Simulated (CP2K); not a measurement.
**CH3GeN (SMILES N#[C][GeH3]) at PM6**

What is the vertical singlet–triplet gap of CH3GeN at PM6? 

Program for the calculation: CP2K 2026.2.

1 further run of the same task is left out (it didn't finish).

**1. The structure to begin with**

CH3GeN: 6 atoms, total charge 0, spin state singlet. SMILES: `N#[C][GeH3]`. The shape comes from GFN2-xTB, which is rough for such elements, and wasn't checked as a minimum.

Bond lengths: N1–C2 1.145 Å, C2–Ge3 1.905 Å, Ge3–H4 1.490 Å, Ge3–H5 1.489 Å, Ge3–H6 1.489 Å. Angles: N1–C2–Ge3 179.7°, C2–Ge3–H4 107.3°, C2–Ge3–H5 107.3°, C2–Ge3–H6 107.4°, H4–Ge3–H5 111.5°, H4–Ge3–H6 111.5°, H5–Ge3–H6 111.5°.

**2. Energy and gradient at PM6**

File molecule.pdb:

```
HETATM    1 N    MOL A   1       0.576  -2.231   0.823  1.00  0.00           N
HETATM    2 C    MOL A   1       0.303  -1.187   0.439  1.00  0.00           C
HETATM    3 Ge   MOL A   1      -0.142   0.551  -0.203  1.00  0.00          GE
HETATM    4 H    MOL A   1      -1.428   0.434  -0.946  1.00  0.00           H
HETATM    5 H    MOL A   1       0.966   0.991  -1.095  1.00  0.00           H
HETATM    6 H    MOL A   1      -0.276   1.442   0.983  1.00  0.00           H
END
```

File mol.inp:

```
&GLOBAL
  PROJECT_NAME mol
  RUN_TYPE ENERGY_FORCE
  PRINT_LEVEL MEDIUM
&END

&FORCE_EVAL
  METHOD Quickstep
  &DFT
    &QS
      METHOD PM6
      EPS_DEFAULT 1.0E-10
      &SE
        &COULOMB
          CUTOFF [angstrom] 50
          RC_RANGE [angstrom] 0
        &END
        &EXCHANGE
          CUTOFF [angstrom] 50
          RC_RANGE [angstrom] 0
        &END
      &END
    &END
    &POISSON
      PERIODIC NONE
      POISSON_SOLVER ANALYTIC
    &END
    &SCF
      SCF_GUESS ATOMIC
      EPS_SCF 1.0E-07
      MAX_SCF 80
      ADDED_MOS 8
      &DIAGONALIZATION
        ALGORITHM STANDARD
      &END
      &MIXING
        METHOD DIRECT_P_MIXING
        ALPHA 0.4
      &END
    &END
    # extra output
    &PRINT
      &MOMENTS
        PERIODIC F
        REFERENCE COM
        MAX_MOMENT 1
      &END
      &MO ON
        ENERGIES T
        OCCUPATION_NUMBERS T
        NDIGITS 6
        &EACH
          QS_SCF 0
        &END
        ADD_LAST NUMERIC
      &END
      &HIRSHFELD OFF
      &END
    &END
  &END
  # atoms, cell and kinds
  &SUBSYS
    &CELL
      ABC 10.4 11.7 10.1
      PERIODIC NONE
    &END
    &TOPOLOGY
      COORD_FILE_NAME molecule.pdb
      COORD_FILE_FORMAT PDB
      CONN_FILE_FORMAT OFF
      &CENTER_COORDINATES
      &END
    &END
  &END
  # extra output
  &PRINT
    &FORCES ON
    &END
  &END
&END
```

The run is started by

```
OMP_NUM_THREADS=1 cp2k.psmp -i mol.inp -o mol.out
```

The program printed:

```text
CP2K| version string:                                       CP2K version 2026.2
[...]
 GLOBAL| Method name                                                        CP2K
[...]
 GLOBAL| Run type                                                   ENERGY_FORCE
[...]
 *** WARNING in qs_environment.F:2210 :: More added MOs requested than     ***
 *** available. The full set of unoccupied MOs will be used. Use           ***
 *** 'ADDED_MOS -1' to always use all available MOs and to get rid of this ***
[...]
                             - Atoms:                                          6
[...]
                             - Spherical basis functions:                     15
[...]
 Number of electrons:                                                         16
[...]
     1 P_Mix/Diag. 0.40E+00    0.0     0.87238325       -11.5231343979 -1.15E+01
[...]
    18 DIIS/Diag.  0.21E-07    0.0     0.00000002       -15.4950258596 -1.42E-14
  *** SCF run converged in    18 steps ***
  Core-core repulsion energy [eV]:                            601.43979234805465
  Core Hamiltonian energy [eV]:                              -656.23866465901824
  Two-electron integral energy [eV]:                         -733.68444844379326
  Electronic energy [eV]:                                   -1023.08088888091493
  Total energy [eV]:                                         -421.64109653286027
  Atomic reference energy [eV]:                               423.53628823929773
  Heat of formation [kcal/mol]:                                43.70416245959191
[...]
 SE_DIPOLE| Moment [Debye]          0.93165823      -3.60911752       1.33124356
 SE_DIPOLE| Derivative [a.u.]       0.00000000       0.00000000       0.00000000
 ENERGY| Total FORCE_EVAL ( QS ) energy [hartree]            -15.495025859600675
 FORCES| Atomic forces [hartree/bohr]
 FORCES|   Atom     x               y               z               |f|
 FORCES|      1  3.96945511E-03 -1.58964927E-02  5.89803942E-03   1.74138428E-02
 FORCES|      2 -6.46715771E-03  2.61387808E-02 -9.70289254E-03   2.86217770E-02
 FORCES|      3  3.92701946E-03 -1.69806434E-02  6.31985685E-03   1.85392643E-02
 FORCES|      4 -1.23103004E-02 -2.99244199E-03 -6.70907951E-03   1.43356183E-02
 FORCES|      5  1.17432874E-02  2.63567278E-03 -8.38428422E-03   1.46679171E-02
 FORCES|      6 -8.62303830E-04  7.09512440E-03  1.25783600E-02   1.44671870E-02
 FORCES| Sum     7.63278329E-17  4.99600361E-16 -2.77555756E-17
 FORCES| Total atomic force                                       5.06158899E-16
[...]
```

It took 1.6 s on 1 thread of Intel Xeon Platinum 8259CL at 2.50GHz (Skylake/Cascade Lake), shared host; peak memory 0.19 GiB.

**3. The triplet, same level**

molecule.pdb is that of step 2.

File run.inp:

```
&GLOBAL
   PROJECT run
   RUN_TYPE ENERGY_FORCE
   PRINT_LEVEL MEDIUM
&END GLOBAL

&FORCE_EVAL
   METHOD Quickstep
   &DFT
      CHARGE 0
      MULTIPLICITY 3
      LSD T
      # Quickstep
      &QS
         METHOD PM6
         EPS_DEFAULT 1.0E-10
         &SE
            &COULOMB
               CUTOFF [angstrom] 50
               RC_RANGE [angstrom] 0
            &END COULOMB
            &EXCHANGE
               CUTOFF [angstrom] 50
               RC_RANGE [angstrom] 0
            &END EXCHANGE
         &END SE
      &END QS
      &POISSON
         PERIODIC NONE
         POISSON_SOLVER ANALYTIC
      &END POISSON
      # self-consistent field
      &SCF
         SCF_GUESS ATOMIC
         EPS_SCF 1.0E-07
         MAX_SCF 40
         &OT ON
            MINIMIZER CG
            PRECONDITIONER FULL_SINGLE_INVERSE
         &END OT
         &OUTER_SCF
            EPS_SCF 1.0E-07
            MAX_SCF 10
         &END OUTER_SCF
      &END SCF
      # extra output
      &PRINT
         &MOMENTS
            PERIODIC F
            REFERENCE COM
            MAX_MOMENT 1
         &END MOMENTS
         &MO_CUBES
            NLUMO 3
            NHOMO -1
            WRITE_CUBE F
         &END MO_CUBES
         &HIRSHFELD OFF
         &END HIRSHFELD
      &END PRINT
   &END DFT
   # atoms, cell and kinds
   &SUBSYS
      &CELL
         ABC [angstrom] 10.4 11.7 10.1
         PERIODIC NONE
      &END CELL
      &TOPOLOGY
         COORD_FILE_NAME molecule.pdb
         COORD_FILE_FORMAT PDB
         CONN_FILE_FORMAT OFF
         &CENTER_COORDINATES
         &END CENTER_COORDINATES
      &END TOPOLOGY
   &END SUBSYS
   &PRINT
      &FORCES ON
      &END FORCES
   &END PRINT
&END FORCE_EVAL
```

The run is started by

```
OMP_NUM_THREADS=1 cp2k.psmp run.inp > run.out
```

The program printed:

```text
CP2K| version string:                                       CP2K version 2026.2
[...]
 GLOBAL| Method name                                                        CP2K
[...]
 GLOBAL| Run type                                                   ENERGY_FORCE
[...]
                             - Atoms:                                          6
[...]
                             - Spherical basis functions:                     15
[...]
 Number of electrons:                                                          9
[...]
     1 OT CG       0.80E-01    0.0     0.20691660       -12.3262842957 -1.23E+01
[...]
    23 OT CG       0.38E+00    0.0     0.00000009       -15.3030702516 -1.43E-12
  *** SCF run converged in    23 steps ***
  Core-core repulsion energy [eV]:                            601.43979234805465
  Core Hamiltonian energy [eV]:                              -648.01970682567435
  Two-electron integral energy [eV]:                         -739.67560864721179
  Electronic energy [eV]:                                   -1017.85751114928041
  Total energy [eV]:                                         -416.41771880122570
  Atomic reference energy [eV]:                               423.53628823929773
  Heat of formation [kcal/mol]:                               164.15812402757257
[...]
 SE_DIPOLE| Moment [Debye]         -0.11335046       0.42146657      -0.15326989
 SE_DIPOLE| Derivative [a.u.]       0.00000000       0.00000000       0.00000000
 *** WARNING in qs_scf_post_se.F:140 :: Printing of MO cube files not ***
 *** implemented for Semi-Empirical method.                           ***
 ENERGY| Total FORCE_EVAL ( QS ) energy [hartree]            -15.303070251640602
 FORCES| Atomic forces [hartree/bohr]
 FORCES|   Atom     x               y               z               |f|
 FORCES|      1 -3.40198285E-03  1.51723521E-02 -5.72367158E-03   1.65690727E-02
 FORCES|      2  1.83032721E-02 -7.53848690E-02  2.80993559E-02   8.25073454E-02
 FORCES|      3 -1.75526882E-02  6.94595458E-02 -2.57757193E-02   7.61387751E-02
 FORCES|      4 -1.13827361E-02 -8.63576100E-03 -4.93135692E-03   1.51149373E-02
 FORCES|      5  1.35357257E-02 -2.53634997E-03 -6.75121902E-03   1.53371412E-02
 FORCES|      6  4.98409302E-04  1.92508212E-03  1.50826109E-02   1.52131359E-02
 FORCES| Sum    -1.38777878E-16  5.41233725E-16 -1.38777878E-17
 FORCES| Total atomic force                                       5.58914875E-16
[...]
```

Run time: 3.9 s. Hardware: 1 thread of Intel Xeon Platinum 8259CL at 2.50GHz (Skylake/Cascade Lake), shared host; peak memory 0.19 GiB.

**4. Summary of results**

At PM6:

| quantity | value |
| --- | --- |
| singlet: total energy | -15.49503 Eh |
| singlet: dipole moment | 3.96 D |
| singlet: HOMO energy | -11.92 eV |
| singlet: LUMO energy | 0.29 eV |
| singlet: HOMO–LUMO gap | 12.21 eV |
| singlet: heat of formation at this unrelaxed shape | 43.7 kcal/mol |
| singlet: largest force on an atom | 1.472 eV/Å |
| triplet: total energy | -15.30307 Eh |
| triplet: dipole moment | 0.46 D |
| triplet: heat of formation at this unrelaxed shape | 164.2 kcal/mol |
| triplet: largest force on an atom | 4.243 eV/Å |
| vertical energy of the triplet above the singlet | 5.223 eV |

What this shows: At this shape the triplet lies 5.22 eV (504 kJ/mol) above the singlet. The largest force (singlet) is 1.47 eV/Å: the shape isn't a stationary point for this species at this level.
